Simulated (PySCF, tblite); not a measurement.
# C5H14GeS: geometry, infrared bands and NMR shifts

Aim: predict the infrared bands and NMR shifts of C5H14GeS (`CC[C@H](SC)[GeH2][CH3]`).

Computed with tblite 0.8.0 and PySCF 2.14.0, with density-fitted response routines of our own, on a single molecule in the gas phase. Atoms count from 0, in the outputs and in this text.

### 1 The molecule as given

21 atoms, charge 0, multiplicity 1; geometry from: force field or distance geometry start.

Bonds of the start (Å): C0–C1 1.51, C1–C2 1.53, C2–S3 1.82, S3–C4 1.81, C2–Ge5 1.94, Ge5–C6 1.95, C0–H7 1.12, C0–H8 1.09, C0–H9 1.13, C1–H10 1.11, C1–H11 1.11, C2–H12 1.10, C4–H13 1.12, C4–H14 1.13, C4–H15 1.09, Ge5–H16 1.55, Ge5–H17 1.56, C6–H18 1.11, C6–H19 1.13, C6–H20 1.10.

### 2 Relaxing the molecule with GFN2-xTB

What the job is given:

```
{"job": {"kind": "relax", "xc": "GFN2-xTB", "basis": "xTB"}, "charge": 0, "multiplicity": 1}
C     -1.243100    -1.706100    -0.400600
C     -1.103600    -0.791100     0.794300
C     -0.017600     0.261700     0.570400
S     -0.528500     1.260600    -0.864900
C     -2.023300     2.224000    -0.521300
Ge     1.590200    -0.721100     0.089000
C      3.208300     0.339900     0.311200
H     -0.722200    -2.667500    -0.146100
H     -0.894000    -1.257000    -1.332700
H     -2.340300    -1.954300    -0.538200
H     -0.851700    -1.365000     1.712700
H     -2.108000    -0.344400     0.961700
H      0.091200     0.904300     1.458000
H     -2.355900     2.740100    -1.462500
H     -1.773100     3.006600     0.249200
H     -2.859400     1.632800    -0.140900
H      1.776200    -2.010000     0.921400
H      1.483500    -1.089300    -1.424900
H      3.021500     1.438400     0.307000
H      3.754400     0.079700     1.269300
H      3.886300     0.034400    -0.502900
```

On the command line:

```bash
$ OMP_NUM_THREADS=1 python probes_run.py task.json out
```

The driver reads the jobs from task.json and runs them one after another.

Standard output:

```text
step      E/eV     max force
  0    -625.02036    1.930
  1    -625.25697    0.793
  2    -625.33939    0.471
  3    -625.37388    0.433
  4    -625.42461    0.485
  5    -625.45252    0.366
  6    -625.47371    0.271
  7    -625.48479    0.224
  8    -625.49683    0.352
  9    -625.50945    0.355
 10    -625.52017    0.282
 11    -625.52730    0.229
 12    -625.53306    0.164
 13    -625.53931    0.237
 14    -625.54642    0.233
 15    -625.55329    0.230
 16    -625.55984    0.203
 17    -625.56718    0.250
 18    -625.57519    0.265
 19    -625.58225    0.226
 20    -625.58792    0.186
 21    -625.59333    0.213
 22    -625.59960    0.231
 23    -625.60582    0.220
 24    -625.61052    0.152
 25    -625.61440    0.163
 26    -625.61875    0.201
 27    -625.62336    0.187
 28    -625.62751    0.171
 29    -625.63100    0.159
 30    -625.63448    0.163
 31    -625.63886    0.172
 32    -625.64438    0.214
 33    -625.64961    0.238
 34    -625.65306    0.247
 35    -625.65768    0.146
 36    -625.66191    0.125
 37    -625.66541    0.115
 38    -625.66909    0.135
 39    -625.67179    0.125
 40    -625.67458    0.129
 41    -625.67768    0.135
 42    -625.68117    0.125
 43    -625.68421    0.120
 44    -625.68636    0.105
 45    -625.68783    0.138
 46    -625.68944    0.086
 47    -625.69128    0.070
 48    -625.69236    0.065
 49    -625.69366    0.077
 50    -625.69471    0.082
 51    -625.69573    0.056
 52    -625.69647    0.050
 53    -625.69705    0.050
 54    -625.69763    0.060
 55    -625.69830    0.067
 56    -625.69904    0.049
 57    -625.69970    0.041
 58    -625.70015    0.037
 59    -625.70045    0.035
 60    -625.70073    0.038
 61    -625.70107    0.042
 62    -625.70148    0.043
 63    -625.70193    0.041
 64    -625.70235    0.049
 65    -625.70277    0.046
 66    -625.70323    0.042
 67    -625.70382    0.052
 68    -625.70447    0.053
 69    -625.70506    0.047
 70    -625.70560    0.054
 71    -625.70624    0.063
 72    -625.70694    0.065
 73    -625.70757    0.061
 74    -625.70788    0.047
 75    -625.70810    0.035
 76    -625.70826    0.029
 77    -625.70863    0.040
 78    -625.70885    0.034
 79    -625.70909    0.030
 80    -625.70926    0.033
 81    -625.70948    0.032
 82    -625.70978    0.042
 83    -625.71013    0.035
 84    -625.71042    0.037
 85    -625.71068    0.041
 86    -625.71103    0.048
 87    -625.71155    0.069
 88    -625.71218    0.073
 89    -625.71265    0.085
 90    -625.71319    0.030
 91    -625.71349    0.031
 92    -625.71371    0.034
 93    -625.71393    0.032
 94    -625.71406    0.025
 95    -625.71417    0.025
 96    -625.71430    0.029
 97    -625.71445    0.027
 98    -625.71455    0.020
 99    -625.71461    0.018
100    -625.71465    0.019
101    -625.71471    0.017
102    -625.71478    0.015
103    -625.71484    0.015
104    -625.71490    0.014
105    -625.71497    0.018
106    -625.71506    0.021
107    -625.71517    0.016
108    -625.71525    0.015
109    -625.71530    0.015
110    -625.71534    0.018
111    -625.71539    0.019
112    -625.71545    0.018
113    -625.71552    0.015
114    -625.71557    0.015
115    -625.71560    0.014
116    -625.71564    0.013
117    -625.71568    0.013
118    -625.71573    0.015
119    -625.71580    0.018
120    -625.71588    0.021
121    -625.71598    0.024
122    -625.71608    0.022
123    -625.71616    0.016
124    -625.71623    0.019
125    -625.71628    0.018
126    -625.71632    0.014
127    -625.71636    0.013
128    -625.71643    0.013
129    -625.71647    0.011
130    -625.71650    0.009
```

Step by step: (not every step is listed)

```
step  energy from step 0 (eV)  largest force (eV/Å)
   0                   0.0000                1.9301
   1                  -0.2366                0.7930
   2                  -0.3190                0.4713
   3                  -0.3535                0.4328
   4                  -0.4043                0.4846
   5                  -0.4322                0.3664
   6                  -0.4534                0.2707
   7                  -0.4644                0.2236
   8                  -0.4765                0.3518
  19                  -0.5619                0.2261
  30                  -0.6141                0.1630
  41                  -0.6573                0.1347
  52                  -0.6761                0.0497
  63                  -0.6816                0.0410
  74                  -0.6875                0.0472
  85                  -0.6903                0.0409
  96                  -0.6939                0.0294
 107                  -0.6948                0.0158
 118                  -0.6954                0.0152
 125                  -0.6959                0.0176
 126                  -0.6960                0.0140
 127                  -0.6960                0.0132
 128                  -0.6961                0.0135
 129                  -0.6961                0.0112
 130                  -0.6961                0.0090
```

Close pairs (by a distance rule), those that changed most:

```csv
bond,before (Å),after (Å),change (Å)
Ge5–H17,1.562,1.501,-0.061
C2–Ge5,1.945,1.998,+0.053
C0–H9,1.133,1.088,-0.046
C6–H19,1.133,1.087,-0.046
C4–H14,1.126,1.087,-0.040
C4–H13,1.124,1.085,-0.039
Ge5–H16,1.546,1.511,-0.034
C0–H7,1.123,1.090,-0.032
```

The next job starts from the end point, and lists it.

### 3 Infrared spectrum with GFN2-xTB

What the job is given:

```
{"job": {"kind": "ir", "xc": "GFN2-xTB", "basis": "xTB"}, "charge": 0, "multiplicity": 1}
C     -1.485536    -1.877636    -0.379070
C     -1.229253    -0.867543     0.727817
C     -0.105314     0.098309     0.388635
S     -0.469564     1.139189    -1.063275
C     -1.689465     2.291294    -0.366758
Ge     1.657995    -0.754884    -0.002482
C      3.104634     0.541615     0.311139
H     -0.600851    -2.496811    -0.530285
H     -1.710696    -1.364019    -1.311241
H     -2.323139    -2.522891    -0.124208
H     -0.947494    -1.393698     1.645933
H     -2.147514    -0.309372     0.936239
H      0.035837     0.795268     1.220786
H     -1.881807     3.038350    -1.129689
H     -1.276101     2.761932     0.521445
H     -2.609152     1.763777    -0.129951
H      1.814553    -1.957858     0.898703
H      1.699053    -1.256788    -1.415973
H      2.977699     1.406915    -0.334438
H      3.102160     0.881372     1.344103
H      4.075036     0.100421     0.101505
```

Standard output:

```text
mode    cm-1     km/mol
  1      39.3      1.21
  2      52.4      1.75
  3      94.1      0.19
  4     106.0      1.28
  5     127.8      0.25
  6     141.7      1.94
  7     150.4      2.45
  8     199.9      0.41
  9     204.5      1.48
 10     226.1      1.51
 11     280.4      1.20
 12     401.6     36.06
 13     461.7      1.23
 14     568.1     11.99
 15     589.2     29.85
 16     619.6     85.39
 17     667.3    105.79
 18     707.4     44.01
 19     724.0     21.64
 20     798.6    250.59
 21     822.3     63.48
 22     836.7     42.51
 23     842.7     87.22
 24     934.7      8.00
 25     938.2      0.58
 26     946.7     11.62
 27    1046.5      5.06
 28    1082.2      7.24
 29    1115.5      1.50
 30    1147.4      5.25
 31    1232.7      6.06
 32    1251.1      0.84
 33    1315.2      3.59
 34    1325.3      7.87
 35    1338.7      3.48
 36    1409.3      9.57
 37    1449.1      5.62
 38    1453.8      0.26
 39    1457.8      4.43
 40    1458.2      0.69
 41    1485.2      0.06
 42    1490.8      2.92
 43    1492.3      3.82
 44    1923.1    359.47
 45    2020.2    413.12
 46    2895.7     37.84
 47    2928.7     52.07
 48    2948.1     39.45
 49    2997.1     43.30
 50    3010.5     19.39
 51    3015.8     11.18
 52    3017.5     22.62
 53    3022.8     13.91
 54    3022.9     20.11
 55    3032.4     42.16
 56    3035.0     23.96
 57    3059.4      5.54
```

The strongest bands and the atoms that carry them (share of the mass-weighted mode):

```
cm⁻¹  km/mol                                  atoms
 620    85.4                      H16 42 %, C2 26 %
 667   105.8            H17 31 %, H16 24 %, C2 23 %
 799   250.6  H20 34 %, H16 15 %, C6 13 %, H17 13 %
 822    63.5  H18 28 %, H19 26 %, C6 15 %, H16 11 %
 843    87.2                     H17 34 %, H16 25 %
1923   359.5                     H16 88 %, H17 11 %
2020   413.1                     H17 87 %, H16 11 %
2929    52.1                     H10 63 %, H11 27 %
```

### 4 Shielding tensors: PBE0/pcSseg-1

Settings changed since step 3:

```diff
@@ -1,2 +1,2 @@
-{"job": {"kind": "ir", "xc": "GFN2-xTB", "basis": "xTB"}, "charge": 0, "multiplicity": 1}
+{"job": {"kind": "nmr", "xc": "PBE0", "basis": "pcSseg-1"}, "charge": 0, "multiplicity": 1}
 C     -1.485536    -1.877636    -0.379070
```

Method: GIAO PBE0/pcSseg-1 NMR shielding, non-relativistic, gas phase.

Standard output:

```text
coarse grid: 74240 points
cycle   1  E = -2673.1543619876  dE = -2.962e-01  |g| = 9.312e-01  |ddm| = 4.056e+00
cycle   2  E = -2673.1296149228  dE =  2.475e-02  |g| = 9.522e-01  |ddm| = 1.087e+00
cycle   3  E = -2673.2395367843  dE = -1.099e-01  |g| = 8.548e-02  |ddm| = 6.419e-01
cycle   4  E = -2673.2406881832  dE = -1.151e-03  |g| = 3.014e-02  |ddm| = 1.140e-01
cycle   5  E = -2673.2409181897  dE = -2.300e-04  |g| = 7.339e-03  |ddm| = 4.177e-02
cycle   6  E = -2673.2409310108  dE = -1.282e-05  |g| = 2.041e-03  |ddm| = 9.407e-03
cycle   7  E = -2673.2409320359  dE = -1.025e-06  |g| = 6.099e-04  |ddm| = 2.698e-03
final grid: 156032 points
cycle   8  E = -2673.2409919794  dE = -6.763e-08  |g| = 8.023e-04  |ddm| = 3.106e-03
cycle   9  E = -2673.2409917974  dE =  1.820e-07  |g| = 1.151e-03  |ddm| = 1.884e-03
cycle  10  E = -2673.2409921469  dE = -3.495e-07  |g| = 8.832e-05  |ddm| = 1.154e-03
cycle  11  E = -2673.2409921489  dE = -2.010e-09  |g| = 1.197e-05  |ddm| = 9.981e-05
cycle  12  E = -2673.2409921489  dE = -3.956e-11  |g| = 4.490e-06  |ddm| = 2.112e-05
converged SCF energy = -2673.2409921489

GIAO shielding tensors (ppm)
atom      isotropic    diamagn.    paramagn.     s11        s22        s33       span
  0 C      174.150     249.055     -74.905    162.560    174.501    185.390     22.829
  1 C      160.515     247.996     -87.481    151.387    160.174    169.985     18.597
  2 C      143.551     254.435    -110.884    133.873    146.459    150.322     16.448
  3 S      569.625    1059.482    -489.857    406.891    521.680    780.305    373.414
  4 C      165.303     252.373     -87.070    138.929    167.352    189.628     50.698
  5 Ge    1468.440    2757.017   -1288.577   1386.968   1461.224   1557.128    170.160
  6 C      193.800     250.004     -56.204    187.444    196.121    197.836     10.391
  7 H       31.102      31.223      -0.121     25.109     32.004     36.192     11.083
  8 H       29.738      31.146      -1.409     24.156     30.984     34.074      9.918
  9 H       30.805      28.727       2.078     26.010     27.335     39.070     13.060
 10 H       29.997      32.169      -2.172     25.075     28.254     36.661     11.587
 11 H       29.824      32.647      -2.823     24.177     29.248     36.047     11.870
 12 H       29.432      35.938      -6.506     27.123     27.452     33.720      6.597
 13 H       29.854      29.646       0.208     24.557     26.373     38.631     14.075
 14 H       30.029      31.617      -1.588     24.672     28.001     37.415     12.744
 15 H       29.110      31.457      -2.348     22.923     28.164     36.243     13.320
 16 H       27.703      30.877      -3.174     20.266     23.631     39.212     18.945
 17 H       27.829      30.911      -3.081     21.013     24.199     38.276     17.263
 18 H       31.044      30.794       0.250     24.886     29.948     38.296     13.410
 19 H       31.453      30.347       1.106     26.106     28.729     39.525     13.418
 20 H       31.508      27.743       3.765     25.742     27.735     41.047     15.305
```

Wall time 38 s (1 thread of Arm Neoverse V2, shared host); peak memory 0.99 GiB.

Shifts follow as δ = σ(reference) − σ, with reference shieldings (ppm) from runs at the same level and on the same kind of geometry: 1H TMS 31.72, 13C TMS 186.9, 33S CS2 504, 73Ge GeMe4 1331. The references are single molecules in the gas phase. Atoms listed in one row are averaged.

```
        atoms                               environment  σ (ppm)  δ (ppm)
           C2                 sp3 CH bonded to Ge and S    143.6     43.4
           C1                                   sp3 CH2    160.5     26.4
           C4                 methyl carbon bonded to S    165.3     21.6
           C0                             methyl carbon    174.2     12.8
           C6                methyl carbon bonded to Ge    193.8     -6.9
          H16     hydrogen on a germanium bonded to 2 C    27.70     4.01
          H17     hydrogen on a germanium bonded to 2 C    27.83     3.89
          H12  hydrogen on an sp3 CH bonded to Ge and S    29.43     2.29
H13, H14, H15   hydrogen on a methyl carbon bonded to S    29.66     2.05
          H11                    hydrogen on an sp3 CH2    29.82     1.89
          H10                    hydrogen on an sp3 CH2    30.00     1.72
   H7, H8, H9               hydrogen on a methyl carbon    30.55     1.17
H18, H19, H20  hydrogen on a methyl carbon bonded to Ge    31.34     0.38
           S3                            sulfide sulfur      570      -66
          Ge5              germanium bonded to 2 C, 2 H     1468     -137
```

Charges from the same density, by scheme (e):

```csv
atoms,Mulliken,IAO,Hirshfeld,ESP fit
C0,-0.28,-0.42,-0.13,0.00
C1,-0.17,-0.24,-0.08,-0.01
C2,-0.65,-0.41,-0.10,-0.24
S3,-0.03,0.07,0.00,-0.17
C4,-0.37,-0.50,-0.12,-0.40
Ge5,0.41,0.62,0.33,0.40
C6,-0.54,-0.67,-0.20,-0.56
```

Mayer bond orders: C0–C1 1.05, C1–C2 0.98, C2–S3 1.01, S3–C4 0.99, C2–Ge5 0.83, Ge5–C6 1.02.

### 5 What came out

| quantity | value |
| --- | --- |
| strongest single infrared mode (GFN2-xTB) | 2020 cm⁻¹, 413 km/mol |
| zero-point energy (GFN2-xTB) | 107.2 kcal/mol |
| 13C shifts against TMS (PBE0/pcSseg-1) | 43.4, 26.4, 21.6, 12.8, -6.9 ppm |
| 1H shifts against TMS (PBE0/pcSseg-1, means over atoms taken as alike) | 4.01, 3.89, 2.29, 2.05, 1.89, 1.72, 1.17, 0.38 ppm |
| 33S shifts against CS2 (PBE0/pcSseg-1) | -66 ppm |
| 73Ge shifts against GeMe4 (PBE0/pcSseg-1) | -137 ppm |

In words: Over 130 steps the energy fell by 0.696 eV; of the close pairs, Ge5–H17 changed most, 1.562 to 1.501 Å. No mode is imaginary among the 57: a minimum at this level. The strongest single mode, at 2020 cm⁻¹, moves mainly H17. Unscaled tight-binding wavenumbers are off by several per cent, some by more. Its intensities can rank the bands wrongly. At PBE0/pcSseg-1: Shielding is most anisotropic at S3 (span 373 ppm, paramagnetic term -490 ppm). Spin-orbit coupling is left out, which matters for shieldings and couplings at and beside the heavy atoms.
